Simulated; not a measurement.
# AcSb (NiAs type): from the first guess to the electronic structure

What volume does AcSb (NiAs type) take, and is it a metal or an insulator at this level? The pressure is brought towards zero step by step, and the electronic structure follows. The start comes from a prototype table, not from a measured structure.

Method: DFT PBEsol, scalar-relativistic, plane waves, PAW.

1 further run of the same task is left out (set aside as unsound or not needed).

## 1. The system as given

Symmetry: P6_3/mmc, No. 194, hexagonal system. The conventional cell has a = 5.346 Å, b = 5.346 Å, c = 7.450 Å, α = 90.00°, β = 90.00°, γ = 120.00°. Ac (site symmetry -3m) has 6 Sb at 3.60 Å and 2 Ac at 3.73 Å as nearest neighbours. Around Sb (site symmetry -6m2) lie 6 Ac at 3.60 Å.

As a file:

```cif
data_structure
_symmetry_space_group_name_H-M 'P 1'
_symmetry_Int_Tables_number 1
_cell_length_a 5.3455
_cell_length_b 5.3455
_cell_length_c 7.4504
_cell_angle_alpha 90.000
_cell_angle_beta 90.000
_cell_angle_gamma 120.000
_cell_volume 184.37
loop_
_atom_site_label
_atom_site_type_symbol
_atom_site_fract_x
_atom_site_fract_y
_atom_site_fract_z
_atom_site_occupancy
Ac1 Ac 0.00000 0.00000 0.00000 1
Ac2 Ac 0.00000 0.00000 0.50000 1
Sb1 Sb 0.33333 0.66667 0.25000 1
Sb2 Sb 0.66667 0.33333 0.75000 1
```

## 2. At the starting volume (PBEsol, 4×4×4 mesh)

The input, input.yaml:

```yaml
crystal:
  lattice:
    - [5.3455424693, 0.0, 0.0]
    - [-2.6727712346, 4.6293755754, 0.0]
    - [0.0, 0.0, 7.4503775117]
  atoms:
    - { symbol: Ac, position: [0.0, 0.0, 0.0] }
    - { symbol: Ac, position: [0.0, 0.0, 0.5] }
    - { symbol: Sb, position: [0.3333333333, 0.6666666667, 0.25] }
    - { symbol: Sb, position: [0.6666666667, 0.3333333333, 0.75] }
basis:
  ecutwfc: 600
  ecutrho_ratio: 5
kpoints:
  mp_grid: { grid: [4, 4, 4] }
hamiltonian:
  xc: pbesol
scf:
  occupations: { method: gaussian, width: 0.05 }
output:
  forces: true
  stress: true
  eigenvalues: true
```

Command:

```
$ dft run input.yaml --threads 4 --pin off --max-ram 4096MiB --backend cpu --events-out ev --progress --plain --runs-dir out
```

The program printed (excerpt; [...] marks lines left out):

```text
Warning: RAYON_NUM_THREADS=4 ignored (pool sized by the plan → 4); use --threads N
[...]
Pseudopotentials: kind: paw
Pseudopotential: Ac, paw, valence charge 21, recommended cutoff 590 eV (normal), Ac.paw
Pseudopotential: Sb, paw, valence charge 15, recommended cutoff 420 eV (normal), Sb.paw
Functional definition: PBEsol
[...]
Crystal: 4 atoms, lattice volume = 184.371 Å³
Basis set: ecut = 600 eV, 6125 PW (Γ), exchange–correlation on 96×96×144 points (8 copies of the dense FFT grid, shifted against one another)
Bands: 44, of which v1, the nominal top of the filled ones, is band 36 counted from 1 (35 counted from 0)
Symmetry: 24 space group operations
[...]
SCF converged after 8 iterations
Free energy (F): -44535.508231 eV
[...]
E sigma→0 (E₀):  -44535.506273 eV
Entropy (-TS):   -0.003916 eV (-0.979 meV/atom)
Fermi energy:    7.819298 eV
[...]
--- Forces (eV/Å), atoms counted from 1 ---
  atom   1  Ac     0.00000000     0.00000000     0.00000000
  atom   2  Ac     0.00000000    -0.00000000     0.00000000
  atom   3  Sb    -0.00000000    -0.00000000     0.00000000
  atom   4  Sb     0.00000000     0.00000000     0.00000000
[...]
--- Stress (GPa, compression-positive) ---
       -8.804865      -0.000000       0.000000
        0.000000      -8.804865       0.000000
        0.000000       0.000000       1.909552
  P = ⅓ Tr σ = -5.2334 GPa (-52.334 kbar)
--- Band table (eV; the first three rows and the last of 12) ---
[...]
```

Wall time 3.6 s (4 threads of Arm Neoverse V1, shared host); peak memory 1 GiB.

Result: volume 46.093 Å³/atom, pressure -5.23 GPa, no gap.

## 3. Shape and atoms relaxed at this volume (PBEsol, 4×4×4 mesh)

input.yaml, as its differences from that of step 2:

```diff
@@ -23 +23,5 @@
   eigenvalues: true
+relax:
+  f_tol: 0.04
+  max_steps: 40
+  cell: { stress_tol: 0.4, fix: [volume] }
```

Command:

```
$ dft run input.yaml --threads 4 --pin off --max-ram 4096MiB --backend cpu --events-out ev --progress --plain --runs-dir out
```

The program printed:

```text
Warning: RAYON_NUM_THREADS=4 ignored (pool sized by the plan → 4); use --threads N
Engine: dft, aarch64-unknown-linux-gnu
[... 4 set-up lines as earlier in the session ...]
  exchange = pbesol_x
  correlation = pbesol_c
Crystal: 4 atoms, lattice volume = 184.371 Å³
Basis set: ecut = 600 eV, 6125 PW (Γ), exchange–correlation on 96×96×144 points (8 copies of the dense FFT grid, shifted against one another)
Bands: 44, of which v1, the nominal top of the filled ones, is band 36 counted from 1 (35 counted from 0)
[... 1 set-up line as earlier in the session ...]
Space group: P63/mmc (ITA 194), of the structure as read, at distance tolerance 5.7e-5 Å
k-points: 12 of 64
Non-local potential: Ac, projectors of the file, l = 0: 3, l = 1: 3, l = 2: 3, l = 3: 3
Non-local potential: Sb, projectors of the file, l = 0: 2, l = 1: 2, l = 2: 2, l = 3: 2
PAW form: soft (Blöchl's): semilocal exchange-correlation on the pseudo side does not see the compensation charge
PAW frozen core: Ac, regenerated for the run's functional, and the local potential with it (the file was generated under x = pbe(κ = 0.804, μ = 0.2195149727645171), c = pbe(β = 0.06672455060314922))
PAW frozen core: Sb, regenerated for the run's functional, and the local potential with it (the file was generated under x = pbe(κ = 0.804, μ = 0.2195149727645171), c = pbe(β = 0.06672455060314922))
PAW one-centre angular grid: Ac, 590 points (default); XC on 64 Gauss nodes
PAW one-centre angular grid: Sb, 590 points (default); XC on 64 Gauss nodes
Initial density: superposition of atomic densities (chi_scale 0.1, normalization cell, long waves kept (reshape's long-wave potential 0.00 eV rms))
Initial wavefunctions: pseudopotential atomic-orbital guess
Functional: x = pbesol(κ = 0.804, μ = 0.12345679012345678), c = pbesol(β = 0.046)
SCF iter   1: F=—  HF=-44537.464630 eV  |F-HF|=—  |Δ(HF+E_count)|=         —  Δρ=3.90e-2  dr2=7.27e0  ethr=3.10e-3  ⟨swp⟩=15.4  Hψ=3022  notcnv=0  defer=3
preconditioner: auto → LDOS  [metal: Δε(μ)=0.041 eV  Ē_g=4.574 eV  σ=0.050 eV  W_gap=0.42  n_scr=34 (ndim 8)  ℏωp=10.9 eV  f_vac=0.020  D(μ)=8.18/eV (n_scr^D=60)  β→1.0]
SCF iter   2: F=—  HF=-44535.935624 eV  |F-HF|=—  |Δ(HF+E_count)|=    1.53e0  Δρ=2.20e-2  dr2=7.75e-1  ethr=3.10e-3  ⟨swp⟩=4.5  Hψ=1156  notcnv=0  defer=34
SCF iter   3: F=—  HF=-44535.537293 eV  |F-HF|=—  |Δ(HF+E_count)|=   3.98e-1  Δρ=6.27e-3  dr2=1.06e-1  ethr=1.08e-3  ⟨swp⟩=3.3  Hψ=1027  notcnv=0  defer=31
SCF iter   4: F=—  HF=-44535.510974 eV  |F-HF|=—  |Δ(HF+E_count)|=   2.63e-2  Δρ=1.93e-3  dr2=1.33e-2  ethr=1.47e-4  ⟨swp⟩=2.3  Hψ=874  notcnv=0  defer=31
SCF iter   5: F=—  HF=-44535.508311 eV  |F-HF|=—  |Δ(HF+E_count)|=   2.66e-3  Δρ=4.85e-4  dr2=4.51e-4  ethr=1.85e-5  ⟨swp⟩=3.6  Hψ=1157  notcnv=0  defer=31
SCF iter   6: F=—  HF=-44535.508318 eV  |F-HF|=—  |Δ(HF+E_count)|=   7.24e-6  Δρ=9.53e-5  dr2=1.68e-5  ethr=6.27e-7  ⟨swp⟩=3.0  Hψ=952  notcnv=0  defer=31
SCF iter   7: F=—  HF=-44535.508231 eV  |F-HF|=—  |Δ(HF+E_count)|=   8.74e-5  Δρ=2.39e-5  dr2=9.11e-7  ethr=2.33e-8  ⟨swp⟩=3.0  Hψ=959  notcnv=0  defer=31
SCF iter   8: F=-44535.508231 eV  HF=-44535.508231 eV  |F-HF|=7.71e-9  |Δ(HF+E_count)|=   1.65e-7  Δρ=5.15e-6  dr2=5.79e-8  ethr=1.39e-10  ⟨swp⟩=19.7  Hψ=3602  notcnv=0
SCF 1 converged in 8 iterations: F = -44535.508231 eV  dr2 = 5.79e-8
relax step   1: F+E_penalty+E_count = -44535.50823074 eV  Δ(F+E_penalty+E_count) = +0.000e0 eV  max|allowed force component| = 2.776e-17 eV/Å  Δτ_max = 0.0000 Å  P = -5.233 GPa  Ω = 184.371 Å³  fix = [volume]  reactions: volume -5.233 GPa  (8 SCF iters, dr2 threshold 1.00e-7 eV, accepted)
[... 12 lines left out ...]
relax step   2: F+E_penalty+E_count = -44536.01672784 eV  Δ(F+E_penalty+E_count) = -5.085e-1 eV  max|allowed force component| = 2.313e-17 eV/Å  Δτ_max = 0.0000 Å  P = -5.486 GPa  Ω = 184.371 Å³  energy of the carried Pulay correction = -1.254e-6 eV  fix = [volume]  reactions: volume -5.486 GPa  (6 SCF iters, dr2 threshold 4.00e-7 eV, accepted)
[... 10 lines left out ...]
relax step   3: F+E_penalty+E_count = -44536.31628381 eV  Δ(F+E_penalty+E_count) = -2.996e-1 eV  max|allowed force component| = 5.956e-17 eV/Å  Δτ_max = 0.0000 Å  P = -5.765 GPa  Ω = 184.371 Å³  energy of the carried Pulay correction = -2.543e-6 eV  fix = [volume]  reactions: volume -5.765 GPa  (6 SCF iters, dr2 threshold 4.00e-7 eV, accepted)
[... 10 lines left out ...]
relax step   4: F+E_penalty+E_count = -44536.41447102 eV  Δ(F+E_penalty+E_count) = -9.819e-2 eV  max|allowed force component| = 5.782e-18 eV/Å  Δτ_max = 0.0000 Å  P = -5.998 GPa  Ω = 184.371 Å³  energy of the carried Pulay correction = -3.776e-6 eV  fix = [volume]  reactions: volume -5.998 GPa  (6 SCF iters, dr2 threshold 4.00e-7 eV, accepted)
[... 13 lines left out ...]
relax step   5: F+E_penalty+E_count = -44536.41490496 eV  Δ(F+E_penalty+E_count) = -4.339e-4 eV  max|allowed force component| = 9.830e-18 eV/Å  Δτ_max = 0.0000 Å  P = -5.993 GPa  Ω = 184.371 Å³  fix = [volume]  reactions: volume -5.993 GPa  stress off target by 1.80e-1 GPa on what of the cell is left free  SCF on the basis re-selected at this cell (its energy is not comparable with the rows above)  (8 SCF iters)
basis re-selected at this cell: Δ(F+E_penalty+E_count) = -4.339e-4 eV, ΔP = +0.005 GPa vs the last step (what re-selecting the basis moved, of the pressure what is left beyond the Pulay correction that the steps carried, after the strain that the cell walked since its last selection, with what the two solves' SCF thresholds leave and, on support functions, any second-order correction that the steps lacked; it is no measure of the basis error at this ecutwfc). The dense FFT grid was sized anew with the basis: this SCF ran on 45×45×80 points, the steps before it on 48×48×72, so part of this shift can come from that change (see relax.cell in the input reference). This SCF's stress stands 1.80e-1 GPa from its target on what of the cell is left free (relax.cell.stress_tol is 4.00e-1 GPa) and its largest allowed force component is 9.83e-18 eV/Å (relax.f_tol is 4.00e-2 eV/Å): within both
SCF converged after 8 iterations
Free energy (F): -44536.414905 eV
Harris-Foulkes:  -44536.414905 eV  (|F-HF|=6.55e-11)
Internal energy: -44536.412800 eV  (E = F + TS)
E sigma→0 (E₀):  -44536.413853 eV
Entropy (-TS):   -0.002105 eV (-0.526 meV/atom)
Fermi energy:    8.317941 eV
--- Per-component energies (eV) ---
  E_band       = -1835.887710
  E_kinetic    = 1197.928937
  E_local      = -11083.970904  (includes V_loc(G=0)·N_el)
  E_nonlocal   = 1995.962009
  E_hartree    = 4277.709759
  E_xc         = -1497.057792
  E_vxc        = -633.728371  (∫ρ·V_xc dr)
  E_paw        = -31959.669867  (= ΣΔE_a)
  E_vpaw       = -1867.500118  (= ΣTr[D̂ρ^β])
  E_aug_tail   = 0.001320  (compensation charges beyond the density's cutoff)
  E_ewald      = -7468.455594
  E_core_change = 1.139332  (= ΣΔE_core)
  E_smearing   = -0.002105  (= −TS)
  E_closure    = 0.000000  (closes the sum)
  Σ components = -44536.414905   (vs F -44536.414905, Δ=0.00e0)
--- Forces (eV/Å), atoms counted from 1 ---
  atom   1  Ac     0.00000000    -0.00000000    -0.00000000
  atom   2  Ac     0.00000000    -0.00000000     0.00000000
  atom   3  Sb     0.00000000     0.00000000    -0.00000000
  atom   4  Sb     0.00000000    -0.00000000     0.00000000
  max |Σ_I F_I| component: 1.62e-17 eV/Å
--- Stress (GPa, compression-positive) ---
       -6.083507      -0.000000      -0.000000
       -0.000000      -6.083507       0.000000
       -0.000000       0.000000      -5.812758
  P = ⅓ Tr σ = -5.9933 GPa (-59.933 kbar)
--- Band table (eV; the first three rows and the last of 12) ---
  k-point 0: bands = ["-66.8471", "-66.8471", "-66.8471", "-66.8471", "-66.8410", "-66.8409", "-66.8300", "-66.8300", "-66.8300", "-66.8300", "-27.6056", "-27.5936", "-19.3097", "-19.3097", "-19.3096", "-19.3096", "-19.3009", "-19.3007", "-19.2990", "-19.2990", "-19.2988", "-19.2988", "-7.4404", "-7.1516", "-7.1516", "-7.1082", "-7.1082", "-7.0208", "-0.2588", "0.5398", "5.2323", "6.9963", "6.9963", "8.1623", "8.3501", "8.3561", "8.3561", "9.6649", "9.7373", "9.7373", "9.8825", "9.8825", "10.8998", "11.8571"]
[... 3 lines left out ...]
--- Relaxed structure (4 steps of the walk, 4 accepted, 1 SCFs on fresh bases) ---
  F+E_penalty+E_count = -44536.41490496 eV   max|allowed force component| = 9.830e-18 eV/Å   (the final SCF, on the basis selected at the relaxed cell)
  cell:  # Å, volume = 184.3709 Å³
    - [4.9896702405586755, -2.694575462052886e-11, 0.0]
    - [-2.494835120256002, 4.321181184844497, 0.0]
    - [0.0, 0.0, 8.551024645833278]
  atoms:
    - { symbol: Ac, position: [5.246173971822813e-35, 1.1505655386302018e-34, -1.3775699916731017e-49] }
    - { symbol: Ac, position: [5.117722251619635e-35, 1.1548991188132742e-34, 0.5000000000000001] }
    - { symbol: Sb, position: [0.3333333333333333, 0.6666666666666666, 0.25000000000000006] }
    - { symbol: Sb, position: [0.6666666666666667, 0.33333333333333337, 0.7500000000000001] }
```

Wall time 18 s (4 threads of Arm Neoverse V1, shared host); peak memory 1 GiB.

The steps of the relaxation:

```csv
step,energy from step 1 (meV/atom),largest force component (eV/Å),pressure (GPa),volume (Å³/atom)
1,0.0,0.000,-5.23,46.093
2,-127.1,0.000,-5.49,46.093
3,-202.0,0.000,-5.77,46.093
4,-226.6,0.000,-6.00,46.093
5,-226.7,0.000,-5.99,46.093
```

Step 1 is the start. Step 5 repeats the geometry before it on a plane-wave basis chosen anew for the final cell, which shifts the energy by -0.1 meV/atom.

Read off: volume 46.093 Å³/atom, pressure -5.99 GPa, no gap.

## 4. Next volume: 44.251 Å³/atom, shape and atoms relaxed (PBEsol, 4×4×4 mesh)

input.yaml, as its differences from that of step 3:

```diff
@@ -2,5 +2,5 @@
   lattice:
-    - [5.3455424693, 0.0, 0.0]
-    - [-2.6727712346, 4.6293755754, 0.0]
-    - [0.0, 0.0, 7.4503775117]
+    - [4.9223108204, 0.0, 0.0]
+    - [-2.4611554102, 4.2628462158, 0.0]
+    - [0.0, 0.0, 8.4355877464]
   atoms:
```

Command:

```
$ dft run input.yaml --threads 4 --pin off --max-ram 4096MiB --backend cpu --events-out ev --progress --plain --runs-dir out
```

The program printed:

```text
Warning: RAYON_NUM_THREADS=4 ignored (pool sized by the plan → 4); use --threads N
[... 7 set-up lines as earlier in the session ...]
Crystal: 4 atoms, lattice volume = 177.004 Å³
Basis set: ecut = 600 eV, 5853 PW (Γ), exchange–correlation on 90×90×160 points (8 copies of the dense FFT grid, shifted against one another)
Bands: 44, of which v1, the nominal top of the filled ones, is band 36 counted from 1 (35 counted from 0)
[... 1 set-up line as earlier in the session ...]
Space group: P63/mmc (ITA 194), of the structure as read, at distance tolerance 5.6e-5 Å
k-points: 12 of 64
[... 10 set-up lines as earlier in the session ...]
SCF iter   1: F=—  HF=-44538.019636 eV  |F-HF|=—  |Δ(HF+E_count)|=         —  Δρ=3.52e-2  dr2=3.92e0  ethr=3.10e-3  ⟨swp⟩=14.5  Hψ=2863  notcnv=0
preconditioner: auto → Resta (q_TF=auto, 2.348 Å⁻¹)  ε∞=6.1  [insulator: Δε(μ)=0.051 eV  Ē_g=4.948 eV  σ=0.050 eV  W_gap=0.51  n_scr=36 (ndim 8)  ℏωp=11.2 eV  f_vac=0.002  D(μ)=3.42/eV (n_scr^D=22)  ε∞_Penn≈6.1]
SCF iter   2: F=—  HF=-44536.818379 eV  |F-HF|=—  |Δ(HF+E_count)|=    1.20e0  Δρ=1.52e-2  dr2=6.13e-1  ethr=3.10e-3  ⟨swp⟩=4.1  Hψ=1067  notcnv=0  defer=32
SCF iter   3: F=—  HF=-44536.670972 eV  |F-HF|=—  |Δ(HF+E_count)|=   1.47e-1  Δρ=5.49e-3  dr2=6.66e-2  ethr=8.52e-4  ⟨swp⟩=4.9  Hψ=1035  notcnv=0  defer=32
SCF iter   4: F=—  HF=-44536.667483 eV  |F-HF|=—  |Δ(HF+E_count)|=   3.49e-3  Δρ=1.18e-3  dr2=3.83e-3  ethr=9.25e-5  ⟨swp⟩=2.1  Hψ=662  notcnv=0  defer=33
SCF iter   5: F=—  HF=-44536.668133 eV  |F-HF|=—  |Δ(HF+E_count)|=   6.50e-4  Δρ=2.93e-4  dr2=2.20e-4  ethr=5.31e-6  ⟨swp⟩=2.0  Hψ=589  notcnv=0  defer=33
SCF iter   6: F=—  HF=-44536.668271 eV  |F-HF|=—  |Δ(HF+E_count)|=   1.37e-4  Δρ=7.99e-5  dr2=1.63e-5  ethr=3.05e-7  ⟨swp⟩=2.9  Hψ=798  notcnv=0  defer=33
SCF iter   7: F=—  HF=-44536.668404 eV  |F-HF|=—  |Δ(HF+E_count)|=   1.33e-4  Δρ=2.05e-5  dr2=1.48e-6  ethr=2.26e-8  ⟨swp⟩=2.0  Hψ=669  notcnv=0  defer=33
SCF iter   8: F=-44536.668404 eV  HF=-44536.668404 eV  |F-HF|=1.52e-8  |Δ(HF+E_count)|=   4.83e-7  Δρ=4.49e-6  dr2=5.69e-8  ethr=1.39e-10  ⟨swp⟩=17.5  Hψ=3651  notcnv=0
SCF 1 converged in 8 iterations: F = -44536.668404 eV  dr2 = 5.69e-8
relax step   1: F+E_penalty+E_count = -44536.66840405 eV  Δ(F+E_penalty+E_count) = +0.000e0 eV  max|allowed force component| = 1.272e-17 eV/Å  Δτ_max = 0.0000 Å  P = -4.988 GPa  Ω = 177.004 Å³  fix = [volume]  reactions: volume -4.988 GPa  (8 SCF iters, dr2 threshold 1.00e-7 eV, accepted)
Initial density: handed on by an earlier stage of this run
Initial wavefunctions: pseudopotential atomic-orbital guess (no wavefunctions were taken with the density)
iter 1 solved again at ethr=2.55e-7 eV; its pass at ethr=3.10e-3 eV (dr2=1.84e-4 eV) is discarded
SCF iter   1: F=—  HF=-44536.668300 eV  |F-HF|=—  |Δ(HF+E_count)|=         —  Δρ=4.06e-6  dr2=4.34e-8  ethr=2.55e-7  ⟨swp⟩=4.0  Hψ=4139  notcnv=0
eigensolver tolerance schedule: the retry pair's looser diagonalisation over-reported the residual by 4233.83 of it (diagonalisation noise at 0.54 of the residual, at the tolerance the schedule requests for it); recorded, not acted on — ethr = c·dr2/N_el stays at c = 1.0e-1
preconditioner: auto → LDOS  [metal: Δε(μ)=0.038 eV  Ē_g=5.524 eV  σ=0.050 eV  W_gap=0.39  n_scr=36 (ndim 8)  ℏωp=11.2 eV  f_vac=0.026  D(μ)=1.33/eV (n_scr^D=2)  β→1.0]
SCF iter   2: F=—  HF=-44536.668404 eV  |F-HF|=—  |Δ(HF+E_count)|=   1.04e-4  Δρ=1.07e-6  dr2=3.34e-9  ethr=6.03e-11  ⟨swp⟩=4.0  Hψ=1531  notcnv=0
SCF iter   3: F=—  HF=-44536.668404 eV  |F-HF|=—  |Δ(HF+E_count)|=   1.94e-9  Δρ=1.00e-6  dr2=4.50e-9  ethr=3.56e-12  ⟨swp⟩=11.5  Hψ=2679  notcnv=0
SCF iter   4: F=-44536.668404 eV  HF=-44536.668404 eV  |F-HF|=3.64e-11  |Δ(HF+E_count)|=   1.53e-9  Δρ=1.43e-7  dr2=4.14e-11  ethr=3.56e-12  ⟨swp⟩=3.8  Hψ=1834  notcnv=0
SCF 2 converged in 4 iterations: F = -44536.668404 eV  dr2 = 4.14e-11
relax step   2: F+E_penalty+E_count = -44536.66840406 eV  Δ(F+E_penalty+E_count) = -1.039e-8 eV  max|allowed force component| = 1.793e-17 eV/Å  Δτ_max = 0.0000 Å  P = -4.988 GPa  Ω = 177.004 Å³  fix = [volume]  reactions: volume -4.988 GPa  stress off target by 3.67e-1 GPa on what of the cell is left free  SCF on the basis re-selected at this cell (its energy is not comparable with the rows above)  (4 SCF iters)
basis re-selected at this cell: Δ(F+E_penalty+E_count) = -1.039e-8 eV, ΔP = +0.000 GPa vs the last step (what re-selecting the basis moved, of the pressure what is left beyond the Pulay correction that the steps carried, after the strain that the cell walked since its last selection, with what the two solves' SCF thresholds leave and, on support functions, any second-order correction that the steps lacked; it is no measure of the basis error at this ecutwfc). This SCF's stress stands 3.67e-1 GPa from its target on what of the cell is left free (relax.cell.stress_tol is 4.00e-1 GPa) and its largest allowed force component is 1.79e-17 eV/Å (relax.f_tol is 4.00e-2 eV/Å): within both
SCF converged after 4 iterations
Free energy (F): -44536.668404 eV
Harris-Foulkes:  -44536.668404 eV  (|F-HF|=3.64e-11)
Internal energy: -44536.666747 eV  (E = F + TS)
E sigma→0 (E₀):  -44536.667575 eV
Entropy (-TS):   -0.001657 eV (-0.414 meV/atom)
Fermi energy:    8.742331 eV
--- Per-component energies (eV) ---
  E_band       = -1797.865235
  E_kinetic    = 1200.395289
  E_local      = -10920.136104  (includes V_loc(G=0)·N_el)
  E_nonlocal   = 1996.434539
  E_hartree    = 4214.277535
  E_xc         = -1498.254041
  E_vxc        = -635.318835  (∫ρ·V_xc dr)
  E_paw        = -31959.866879  (= ΣΔE_a)
  E_vpaw       = -1867.797207  (= ΣTr[D̂ρ^β])
  E_aug_tail   = 0.001345  (compensation charges beyond the density's cutoff)
  E_ewald      = -7570.657762
  E_core_change = 1.139332  (= ΣΔE_core)
  E_smearing   = -0.001657  (= −TS)
  E_closure    = 0.000000  (closes the sum)
  Σ components = -44536.668404   (vs F -44536.668404, Δ=0.00e0)
--- Forces (eV/Å), atoms counted from 1 ---
  atom   1  Ac     0.00000000     0.00000000     0.00000000
  atom   2  Ac    -0.00000000     0.00000000     0.00000000
  atom   3  Sb     0.00000000    -0.00000000     0.00000000
  atom   4  Sb     0.00000000     0.00000000     0.00000000
  max |Σ_I F_I| component: 2.31e-18 eV/Å
--- Stress (GPa, compression-positive) ---
       -5.171763      -0.000000       0.000000
        0.000000      -5.171763       0.000000
        0.000000       0.000000      -4.620849
  P = ⅓ Tr σ = -4.9881 GPa (-49.881 kbar)
--- Band table (eV; the first three rows and the last of 12) ---
  k-point 0: bands = ["-66.2208", "-66.2208", "-66.2208", "-66.2208", "-66.2155", "-66.2154", "-66.2043", "-66.2043", "-66.2043", "-66.2043", "-27.0003", "-26.9856", "-18.8406", "-18.8406", "-18.8405", "-18.8405", "-18.8302", "-18.8300", "-18.8297", "-18.8297", "-18.8294", "-18.8294", "-6.9129", "-6.5647", "-6.5647", "-6.5135", "-6.5135", "-6.4238", "0.1058", "1.0029", "5.6026", "7.4009", "7.4009", "8.6336", "8.7718", "8.8252", "8.8252", "10.2139", "10.2139", "10.3457", "10.3772", "10.3772", "11.3869", "12.4688"]
[... 3 lines left out ...]
--- Relaxed structure (1 steps of the walk, 1 accepted, 1 SCFs on fresh bases) ---
  F+E_penalty+E_count = -44536.66840406 eV   max|allowed force component| = 1.793e-17 eV/Å   (the final SCF, on the basis selected at the relaxed cell)
  cell:  # Å, volume = 177.0044 Å³
    - [4.922310820406107, 0.0, 0.0]
    - [-2.4611554102030535, 4.262846215794711, 0.0]
    - [0.0, 0.0, 8.4355877464]
  atoms:
    - { symbol: Ac, position: [0.0, 0.0, 0.0] }
    - { symbol: Ac, position: [0.0, 0.0, 0.5] }
    - { symbol: Sb, position: [0.33333333333333337, 0.6666666666666667, 0.25] }
    - { symbol: Sb, position: [0.6666666666666667, 0.33333333333333337, 0.7500000000000001] }
```

Wall time 7.2 s (4 threads of Arm Neoverse V1, shared host); peak memory 1 GiB.

Relaxation path:

```csv
step,energy from step 1 (meV/atom),largest force component (eV/Å),pressure (GPa),volume (Å³/atom)
1,0.0,0.000,-4.99,44.251
2,0.0,0.000,-4.99,44.251
```

Step 1 is the start. Step 2 repeats the geometry before it on a plane-wave basis chosen anew for the final cell, which leaves the energy as it was. The run keeps the 24 symmetry operations that it found, so it can't reach a distortion that breaks them.

Result: volume 44.251 Å³/atom, pressure -4.99 GPa, metallic.

[end of part 1 of 3]
